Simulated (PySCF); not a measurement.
**BH2Br (SMILES BBr): FCI/STO-3G**

What is the vertical ionisation energy of BH2Br at FCI/STO-3G? 

Program for the calculation: PySCF 2.14.0.

5 further runs of the same task are left out: 5 set aside as unsound or not needed.

### Step 1. The structure to begin with

BH2Br: 4 atoms, total charge 0, spin state singlet. As SMILES, `BBr`. The shape is that of a PBE0-D4/def2-TZVP optimisation.

Bond lengths: B1–Br2 1.891 Å, B1–H3 1.188 Å, B1–H4 1.188 Å. Angles: Br2–B1–H3 117.8°, Br2–B1–H4 117.8°, H3–B1–H4 124.3°.

### Step 2. The energy at FCI/STO-3G

Input file input.py:

```python
# BBr
from pyscf import gto, mcscf

mol = gto.M(
    atom='''
B     -0.290829     0.047243    -0.183114
Br     2.778086    -0.686726     1.494395
H     -2.099864    -1.166528     0.362260
H     -0.282514     1.692061    -1.711903
''',
    verbose=4,
    basis='sto-3g',
    charge=0,
    unit='bohr',
    max_memory=1860,
)

calc0 = mol.RHF()
calc0.conv_tol = 1e-10
calc0.kernel()
if not calc0.converged:
    calc0 = calc0.newton().run(calc0.mo_coeff, calc0.mo_occ)

cas = mcscf.CASCI(calc0, calc0.mo_coeff.shape[-1] - 10, (mol.nelec[0] - 10, mol.nelec[1] - 10))  # full CI above the frozen core
cas.fix_spin_(ss=0.0)
cas.kernel()
e_tot = cas.e_tot
print(f'total energy: {e_tot:.8f} hartree')
```

Run with:

```sh
$ OMP_NUM_THREADS=1 python input.py
```

The program printed:

```text
PySCF version 2.14.0

[INPUT] num. atoms = 4
[INPUT] num. electrons = 42
[INPUT] charge = 0
[INPUT] spin (= nelec alpha-beta = 2S) = 0
[INPUT] symmetry False subgroup None
[INPUT] Mole.unit = bohr
[INPUT] Symbol           X                Y                Z      unit          X                Y                Z       unit  Magmom
[INPUT]  1 B     -0.153900079075   0.024999918975  -0.096899755800 AA   -0.290829000000   0.047243000000  -0.183114000000 Bohr   0.0
[INPUT]  2 Br     1.470099801176  -0.363399749346   0.790799778113 AA    2.778086000000  -0.686726000000   1.494395000000 Bohr   0.0
[INPUT]  3 H     -1.111200174831  -0.617300033500   0.191699736428 AA   -2.099864000000  -1.166528000000   0.362260000000 Bohr   0.0
[INPUT]  4 H     -0.149499970566   0.895400120687  -0.905900054906 AA   -0.282514000000   1.692061000000  -1.711903000000 Bohr   0.0

nuclear repulsion = 67.5893368854528
number of shells = 13
number of NR pGTOs = 75
number of NR cGTOs = 25
basis = sto-3g
ecp = {}

******** <class 'pyscf.scf.hf.RHF'> ********
method = RHF
initial guess = minao
damping factor = 0
level_shift factor = 0
DIIS = <class 'pyscf.scf.diis.CDIIS'>
diis_start_cycle = 1
diis_space = 8
diis_damp = 0
SCF conv_tol = 1e-10
SCF conv_tol_grad = None
SCF max_cycles = 50
direct_scf = True
direct_scf_tol = 1e-13
Set gradient conv threshold to 1e-05
Initial guess from minao.
init E= -2566.39078569935
  HOMO = -0.425122090520138  LUMO = 0.0203555609392255  gap/eV = 12.12206
cycle= 1 E= -2570.13987386178  delta_E= -3.75  |g|= 0.359  |ddm|= 2.03
  HOMO = -0.26358763975177  LUMO = 0.137634326850404  gap/eV = 10.91781
cycle= 2 E= -2570.21150250223  delta_E= -0.0716  |g|= 0.0879  |ddm|= 0.896
  HOMO = -0.314172442648864  LUMO = 0.222365300262089  gap/eV = 14.59994
cycle= 3 E= -2570.21491861886  delta_E= -0.00342  |g|= 0.0211  |ddm|= 0.161
  HOMO = -0.319125475433533  LUMO = 0.218054143298682  gap/eV = 14.61740
cycle= 4 E= -2570.2152278356  delta_E= -0.000309  |g|= 0.00337  |ddm|= 0.0563
  HOMO = -0.31811209140456  LUMO = 0.218236490716391  gap/eV = 14.59479
cycle= 5 E= -2570.21524250954  delta_E= -1.47e-05  |g|= 0.00122  |ddm|= 0.0116
  HOMO = -0.317908412331965  LUMO = 0.218413164698505  gap/eV = 14.59405
cycle= 6 E= -2570.2152443928  delta_E= -1.88e-06  |g|= 0.000125  |ddm|= 0.00547
  HOMO = -0.317925082997023  LUMO = 0.21838642776154  gap/eV = 14.59378
cycle= 7 E= -2570.21524440937  delta_E= -1.66e-08  |g|= 7.38e-06  |ddm|= 0.000543
  HOMO = -0.317928335902162  LUMO = 0.218388778217673  gap/eV = 14.59393
cycle= 8 E= -2570.21524440943  delta_E= -5.64e-11  |g|= 6.72e-07  |ddm|= 2.8e-05
  HOMO = -0.317928212866231  LUMO = 0.218388750528399  gap/eV = 14.59393
Extra cycle  E= -2570.21524440943  delta_E= 4.55e-12  |g|= 2.06e-07  |ddm|= 1.45e-06
converged SCF energy = -2570.21524440943

******** <class 'pyscf.mcscf.casci.CASCI'> ********
CAS (11e+11e, 15o), ncore = 10, nvir = 0
natorb = False
canonicalization = True
sorting_mo_energy = False
******** <class 'pyscf.fci.addons.SpinPenaltyFCISolver'> ********
max. cycles = 200
conv_tol = 1e-08
davidson only = True
linear dependence = 1e-12
level shift = 0.001
max iter space = 12
nroots = 1
pspace_size = 400
spin = None
Density matrix diagonal elements [1.99998421 1.99999647 1.99999743 1.9999998  1.99999961 1.99529417
 1.9803572  1.97994754 1.97587338 1.975218   1.99636228 0.02977741
 0.02699459 0.02124054 0.01895739]
CASCI converged
CASCI E = -2570.27909423340  E(CI) = -177.875516597844  S^2 = 0.0000000
total energy: -2570.27909423 hartree
```

Run time: 24 s. Hardware: 1 thread of Intel Xeon 6975P-C (Granite Rapids), shared host; peak memory 0.46 GiB.

### Step 3. The doublet cation

Input file start.xyz:

```xyz
4
BBrH2
B     -0.153900     0.025000    -0.096900
Br     1.470100    -0.363400     0.790800
H     -1.111200    -0.617300     0.191700
H     -0.149500     0.895400    -0.905900
```

Input file calc.py:

```python
from pyscf import gto, scf, mcscf

molecule = gto.Mole()
molecule.atom = 'start.xyz'
molecule.verbose = 3
molecule.spin = 1
molecule.max_memory = 1860
molecule.charge = 1
molecule.basis = 'sto-3g'
molecule.build()

myscf = scf.ROHF(molecule)
myscf.conv_tol = 1e-10
myscf.kernel()
if not myscf.converged:
    myscf = myscf.newton().run(myscf.mo_coeff, myscf.mo_occ)

cas = mcscf.CASCI(myscf, myscf.mo_coeff.shape[-1] - 10, (molecule.nelec[0] - 10, molecule.nelec[1] - 10))  # full CI above the frozen core
cas.fix_spin_(ss=0.75)
cas.kernel()
etot = cas.e_tot
print('E = %.10f Eh' % etot)
```

Run with:

```sh
$ OMP_NUM_THREADS=1 python calc.py
```

The program printed:

```text
converged SCF energy = -2569.91575970319
CASCI E = -2569.97690375702  E(CI) = -177.551549734245  S^2 = 0.7500000
E = -2569.9769037570 Eh
```

Wall time 58 s (1 thread of Intel Xeon 6975P-C (Granite Rapids), shared host); peak memory 1 GiB.

### Step 4. Results

At FCI/STO-3G, 10 core orbitals frozen:

```
                                                    quantity           value
                                 singlet BH2Br: total energy  -2570.27909 Eh
         singlet BH2Br: dipole moment (Hartree–Fock density)          0.98 D
          singlet BH2Br: HOMO energy (Hartree–Fock orbitals)        -8.65 eV
          singlet BH2Br: LUMO energy (Hartree–Fock orbitals)         5.94 eV
        singlet BH2Br: HOMO–LUMO gap (Hartree–Fock orbitals)        14.59 eV
 singlet BH2Br: correlation energy (10 core orbitals frozen)       -63.8 mEh
                                doublet cation: total energy  -2569.97690 Eh
doublet cation: correlation energy (10 core orbitals frozen)       -61.1 mEh
          vertical ionisation energy (to the doublet cation)        8.223 eV
```

The vertical ionisation energy comes to 8.22 eV (793 kJ/mol). In a minimal basis such a difference can be off by several eV, whatever the method. Mulliken charges (singlet BH2Br) of the mean-field density run from -0.08 on Br2 to +0.17 on B1.
